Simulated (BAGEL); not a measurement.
# UHF/6-31G(d) (density fitting with qzvpp-jkfit, spherical functions) run of CH3O2Si (SMILES O=CO[SiH2])

What is the energy change on altering one bond length of CH3O2Si at UHF/6-31G* (density fitting with qzvpp-jkfit, spherical functions)? 

The results are computed with BAGEL 1.2.2.

2 further runs of the same task are left out: 1 that didn't finish, 1 set aside as unsound or not needed. Runs told in other sessions of the task aren't counted.

### Step 1. The system as given

The species is CH3O2Si (7 atoms), meant as a doublet with charge 0. As SMILES, `O=CO[SiH2]`. The coordinates come from a GFN2-xTB relaxation.

Bond lengths: O1–C2 1.200 Å, C2–O3 1.313 Å, O3–Si4 1.653 Å, C2–H5 1.103 Å, Si4–H6 1.448 Å, Si4–H7 1.446 Å. Angles: O1–C2–O3 125.4°, C2–O3–Si4 130.1°, O1–C2–H5 123.9°, O3–C2–H5 110.7°, O3–Si4–H6 100.1°, O3–Si4–H7 114.7°, H6–Si4–H7 121.6°. A long bond or contact: O1–Si4 3.087 Å.

### Step 2. The energy at UHF/6-31G(d) (density fitting with qzvpp-jkfit, spherical functions)

The input, job.json:

```json
{ "bagel" : [

{
  "title" : "molecule",
  "basis" : "6-31gs.json",
  "df_basis" : "qzvpp-jkfit",
  "angstrom" : "true",
  "geometry" : [
    { "atom" : "O", "xyz" : [       0.669190,      -1.734920,      -0.024860 ] },
    { "atom" : "C", "xyz" : [       0.938340,      -0.717110,       0.550080 ] },
    { "atom" : "O", "xyz" : [       0.247660,       0.397790,       0.484870 ] },
    { "atom" : "Si", "xyz" : [      -1.169050,       0.729380,      -0.300460 ] },
    { "atom" : "H", "xyz" : [       1.809760,      -0.598360,       1.216200 ] },
    { "atom" : "H", "xyz" : [      -0.978850,       2.136040,      -0.584680 ] },
    { "atom" : "H", "xyz" : [      -1.517050,      -0.212810,      -1.341150 ] }
  ]
},

{
  "title" : "uhf",
  "nopen" : 1
},

{
  "title" : "print",
  "file" : "orbitals.molden",
  "orbitals" : "true"
}

]}
```

The basis set 6-31G* is read from a file made from the Basis Set Exchange's data (not shown).

On the command line:

```sh
BAGEL_NUM_THREADS=1 BAGEL job.json > job.out
```

Log:

```text
* using 1 threads per process

  ===============================================================
  ===============================================================

  *** Geometry ***

  { "atom" : "O", "xyz" : [      1.264586,     -3.278524,     -0.046979 ] },
  { "atom" : "C", "xyz" : [      1.773206,     -1.355142,      1.039501 ] },
  { "atom" : "O", "xyz" : [      0.468010,      0.751714,      0.916272 ] },
  { "atom" : "Si", "xyz" : [     -2.209184,      1.378328,     -0.567787 ] },
  { "atom" : "H", "xyz" : [      3.419951,     -1.130737,      2.298285 ] },
  { "atom" : "H", "xyz" : [     -1.849758,      4.036531,     -1.104885 ] },
  { "atom" : "H", "xyz" : [     -2.866809,     -0.402153,     -2.534406 ] },

  Number of auxiliary basis functions:      411

  Since a DF basis is specified, we compute 2- and 3-index integrals:
    o Being stored without compression. Storage requirement is 0.014 GB

  Number of basis functions:       66
  Number of electrons      :       39

    * METHOD: MOLECULE                             0.25

  *** Open-shell HF ***

  === Nuclear Repulsion ===
   154.7860994900

      * DIIS with orbital gradients will be used.

  === UHF iteration (6-31gs.json) ===
      0       -477.99074404          0.05143778           0.11
      1       -478.15097659          0.03561823           0.10
      2       -478.20262894          0.02441399           0.10
      3       -478.24441779          0.00190417           0.10
      4       -478.24509475          0.00102599           0.10
      5       -478.24532080          0.00032102           0.10
      6       -478.24535827          0.00011733           0.10
      7       -478.24536499          0.00005104           0.10
      8       -478.24536682          0.00001143           0.10
      9       -478.24536714          0.00000750           0.10
     10       -478.24536733          0.00000314           0.10
     11       -478.24536751          0.00000172           0.10
     12       -478.24536760          0.00000109           0.10
     13       -478.24536771          0.00000073           0.10
     14       -478.24536780          0.00000060           0.11
     15       -478.24536788          0.00000046           0.11
     16       -478.24536795          0.00000023           0.10
     17       -478.24536797          0.00000012           0.11
     18       -478.24536797          0.00000006           0.11
     19       -478.24536797          0.00000003           0.10
     20       -478.24536797          0.00000002           0.10
     21       -478.24536797          0.00000001           0.10
     22       -478.24536797          0.00000001           0.10
    * SCF iteration converged.

    * S^2 (UHF) is 0.7526

    * Permanent dipole moment:
           (    0.101568,    -0.790528,    -0.168863) a.u.

    * METHOD: UHF                                  2.54

    * METHOD: PRINT                                0.01

  ===============================================================
```

Run time: 3 s. Hardware: 1 thread of Arm Neoverse N1, shared host; peak memory 0.084 GiB.

### Step 3. The distorted shape, same level

The input, job.json:

```json
{ "bagel": [

{
  "title": "molecule",
  "basis": "6-31gs.json",
  "df_basis": "qzvpp-jkfit",
  "angstrom": true,
  "geometry": [
    { "atom": "O", "xyz": [    1.377533,   -1.900712,    0.367798 ] },
    { "atom": "C", "xyz": [    1.646683,   -0.882902,    0.942738 ] },
    { "atom": "O", "xyz": [    0.956003,    0.231998,    0.877528 ] },
    { "atom": "Si", "xyz": [   -1.169050,    0.729380,   -0.300460 ] },
    { "atom": "H", "xyz": [    2.518103,   -0.764152,    1.608858 ] },
    { "atom": "H", "xyz": [   -0.978850,    2.136040,   -0.584680 ] },
    { "atom": "H", "xyz": [   -1.517050,   -0.212810,   -1.341150 ] }
  ]
},
{
  "title": "uhf",
  "nopen": 1
},
{
  "title": "print",
  "file": "orbitals.molden",
  "orbitals": true
}

]}
```

The basis set 6-31G* is read from a file made from the Basis Set Exchange's data (not shown).

On the command line:

```sh
BAGEL_NUM_THREADS=1 BAGEL job.json > job.out
```

Log:

```text
* using 1 threads per process

  ===============================================================
  ===============================================================

  *** Geometry ***

  { "atom" : "O", "xyz" : [      2.603160,     -3.591825,      0.695037 ] },
  { "atom" : "C", "xyz" : [      3.111780,     -1.668443,      1.781517 ] },
  { "atom" : "O", "xyz" : [      1.806584,      0.438413,      1.658288 ] },
  { "atom" : "Si", "xyz" : [     -2.209184,      1.378328,     -0.567787 ] },
  { "atom" : "H", "xyz" : [      4.758525,     -1.444038,      3.040301 ] },
  { "atom" : "H", "xyz" : [     -1.849758,      4.036531,     -1.104885 ] },
  { "atom" : "H", "xyz" : [     -2.866809,     -0.402153,     -2.534406 ] },

  Number of auxiliary basis functions:      411

  Since a DF basis is specified, we compute 2- and 3-index integrals:
    o Being stored without compression. Storage requirement is 0.014 GB

  Number of basis functions:       66
  Number of electrons      :       39

    * METHOD: MOLECULE                             0.25

  *** Open-shell HF ***

  === Nuclear Repulsion ===
   133.9184360051

      * DIIS with orbital gradients will be used.

  === UHF iteration (6-31gs.json) ===
      0       -477.82904890          0.05521600           0.10
      1       -478.00856426          0.04117237           0.10
      2       -478.07751420          0.02896668           0.10
      3       -478.14118525          0.00198511           0.10
      4       -478.14243797          0.00130135           0.10
      5       -478.14299259          0.00054713           0.10
      6       -478.14323074          0.00030495           0.11
      7       -478.14333913          0.00017282           0.11
      8       -478.14338423          0.00006042           0.10
      9       -478.14338895          0.00002980           0.11
     10       -478.14338996          0.00001583           0.10
     11       -478.14339029          0.00000663           0.10
     12       -478.14339051          0.00000447           0.11
     13       -478.14339067          0.00000347           0.10
     14       -478.14339084          0.00000314           0.13
     15       -478.14339104          0.00000294           0.11
     16       -478.14339137          0.00000257           0.11
     17       -478.14339176          0.00000194           0.11
     18       -478.14339202          0.00000122           0.11
     19       -478.14339206          0.00000063           0.10
     20       -478.14339208          0.00000038           0.11
     21       -478.14339208          0.00000024           0.10
     22       -478.14339208          0.00000011           0.10
     23       -478.14339208          0.00000006           0.10
     24       -478.14339208          0.00000004           0.10
     25       -478.14339208          0.00000003           0.10
     26       -478.14339208          0.00000002           0.10
     27       -478.14339208          0.00000002           0.11
     28       -478.14339208          0.00000002           0.10
     29       -478.14339208          0.00000001           0.10
    * SCF iteration converged.

    * S^2 (UHF) is 0.7534

    * Permanent dipole moment:
           (    1.850170,    -1.571061,     0.705312) a.u.

    * METHOD: UHF                                  3.32

    * METHOD: PRINT                                0.02

  ===============================================================
```

Run time: 3.9 s. Hardware: 1 thread of Arm Neoverse N1, shared host; peak memory 0.084 GiB.

### Step 4. Outcome

Level: UHF/6-31G* (density fitting with qzvpp-jkfit, spherical functions).

| quantity | value |
| --- | --- |
| first shape: total energy | -478.24537 Eh |
| first shape: dipole moment | 2.07 D |
| first shape: ⟨S²⟩ | 0.753 |
| distorted shape: total energy | -478.14339 Eh |
| distorted shape: dipole moment | 6.42 D |
| distorted shape: ⟨S²⟩ | 0.753 |
| energy change with the O3–Si4 bond stretched from 1.653 to 2.480 Å | 2.775 eV |

With the O3–Si4 bond stretched from 1.653 to 2.480 Å the energy rises by 2.77 eV (64 kcal/mol). The first shape isn't relaxed at this level, so the change isn't measured from a minimum.
